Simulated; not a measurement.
Working through harmonic frequencies at the relaxed geometry of C2H5BSi, SMILES BC#C[SiH3]

With the program, Python API.

Notebook, run cell by cell (the value of a cell's last expression is shown):

In [1]:
```python
import warnings

import dft as az
import numpy as np
```

In [2]:
```python
warnings.simplefilter('ignore', az.DeckWarning)

geometry_ang = [
    ('B', (-2.115, 1.1662, -0.5144)),
    ('C', (-0.8628, 0.4684, -0.2078)),
    ('C', (0.1333, -0.1088, 0.0301)),
    ('Si', (1.7846, -0.9757, 0.4184)),
    ('H', (-2.8416, 0.841, -1.4385)),
    ('H', (-2.4585, 2.1932, 0.0842)),
    ('H', (1.4839, -2.4323, 0.4528)),
    ('H', (2.7495, -0.6646, -0.6182)),
    ('H', (2.2151, -0.5338, 1.7763)),
]
system = az.Crystal.molecule()
for symbol, xyz in geometry_ang:
    system = system.atom(symbol, xyz)
```

In [3]:
```python
base = (
    system.calculation()
    .basis(gaussian='def2-SVP')
    .functional('hf')
)
symbols = [site.symbol for site in system.cartesian_sites]
start = np.array([site.position_ang for site in system.cartesian_sites], dtype=float)
report = base.relax(force_tolerance=0.003).run().report
end = np.array(report['positions_ang'])
```

In [4]:
```python
print('final positions (A) and the move of each atom')
for symbol, xyz, old in zip(symbols, end, start):
    print(f'{symbol:2s} {xyz[0]:10.5f} {xyz[1]:10.5f} {xyz[2]:10.5f}   {np.linalg.norm(xyz - old):7.4f}')
```
```text
final positions (A) and the move of each atom
B    -2.15591    1.21562   -0.54617    0.0716
C    -0.85394    0.48123   -0.21451    0.0170
C     0.17311   -0.09814    0.04688    0.0445
Si    1.75126   -0.98726    0.43879    0.0408
H    -2.85139    0.82016   -1.43513    0.0233
H    -2.47035    2.18149    0.08514    0.0167
H     1.49714   -2.44282    0.45334    0.0169
H     2.74324   -0.65741   -0.60562    0.0158
H     2.25534   -0.55926    1.76019    0.0503
```

In [5]:
```python
minimum = az.Crystal.molecule()
for symbol, place in zip(symbols, end):
    minimum = minimum.atom(symbol, place.tolist())
vibrating = minimum.calculation()
vibrating = vibrating.basis(gaussian='def2-SVP')
vibrating = vibrating.functional('hf')
vibrating = vibrating.phonons(temperatures=(298.15, 498.15, 100))
vib = vibrating.run().report['vibrations']
sums = vib['harmonic_sums']
modes = [m['omega_inv_cm'] for m in sums['modes_at_gamma'] if m['rigid_motion'] == 'no']
for number, w in enumerate(modes, start=1):
    print(f'mode {number:2d} {w:9.1f} 1/cm {w / 8065.544 * 1000:8.2f} meV')
print('imaginary modes:', sum(w < 0 for w in modes), ' zero-point energy:', round(sums['zero_point_energy_ev'], 4), 'eV')
print('T (K)   F_vib (eV)   S_vib (meV/K)   C_vib (meV/K)')
for row in zip(sums['temperatures_k'], sums['vibrational_free_energy_ev'], vib['entropy_ev_per_k'], vib['heat_capacity_ev_per_k']):
    print(f'{row[0]:6.1f} {row[1]:11.4f} {1000 * row[2]:13.4f} {1000 * row[3]:15.4f}')
```
```text
RunWarning: phonons: 3 modes above zero are rigid motions of the cell's bodies and no vibrations: the zero-point energy, free energy, entropy and heat capacity leave them out. With what each would have added to F at 498 K, by the weight of its row in the mesh: 0.18 cm⁻¹ (-0.326 eV; rigid weight 1.000, of which rotation 0.018), 0.33 cm⁻¹ (-0.299 eV; rigid weight 1.000, of which rotation 0.240), [...]
mode  1       5.5 1/cm     0.68 meV
mode  2     142.5 1/cm    17.67 meV
mode  3     146.6 1/cm    18.18 meV
mode  4     394.4 1/cm    48.90 meV
mode  5     394.8 1/cm    48.94 meV
mode  6     541.1 1/cm    67.09 meV
mode  7     745.6 1/cm    92.44 meV
mode  8     750.4 1/cm    93.04 meV
mode  9     943.2 1/cm   116.95 meV
mode 10    1009.3 1/cm   125.14 meV
mode 11    1025.9 1/cm   127.19 meV
mode 12    1029.6 1/cm   127.65 meV
mode 13    1036.7 1/cm   128.53 meV
mode 14    1068.6 1/cm   132.49 meV
mode 15    1319.0 1/cm   163.53 meV
mode 16    2352.0 1/cm   291.61 meV
mode 17    2353.7 1/cm   291.82 meV
mode 18    2365.7 1/cm   293.31 meV
mode 19    2382.5 1/cm   295.40 meV
mode 20    2706.1 1/cm   335.52 meV
mode 21    2799.8 1/cm   347.13 meV
imaginary modes: 0  zero-point energy: 1.5816 eV
T (K)   F_vib (eV)   S_vib (meV/K)   C_vib (meV/K)
 298.1      1.4396        0.7932          0.5946
 398.1      1.3503        0.9900          0.7694
 498.1      1.2418        1.1784          0.9134
```

Caveats:
- Warnings are shown shortened and without file and line.
- The frequencies are harmonic and unscaled, in a modest basis. The result belongs to the one conformer reached from this start, and soft torsions count as harmonic oscillators.
- The script silences the warnings on its input, which a real study should read.
- Wall time of the script: 63 s on 1 thread of Arm Neoverse V2, with other jobs on the host, peak memory 0.23 GiB.

(Lines on the test bed's own set-up are left out of the output.)
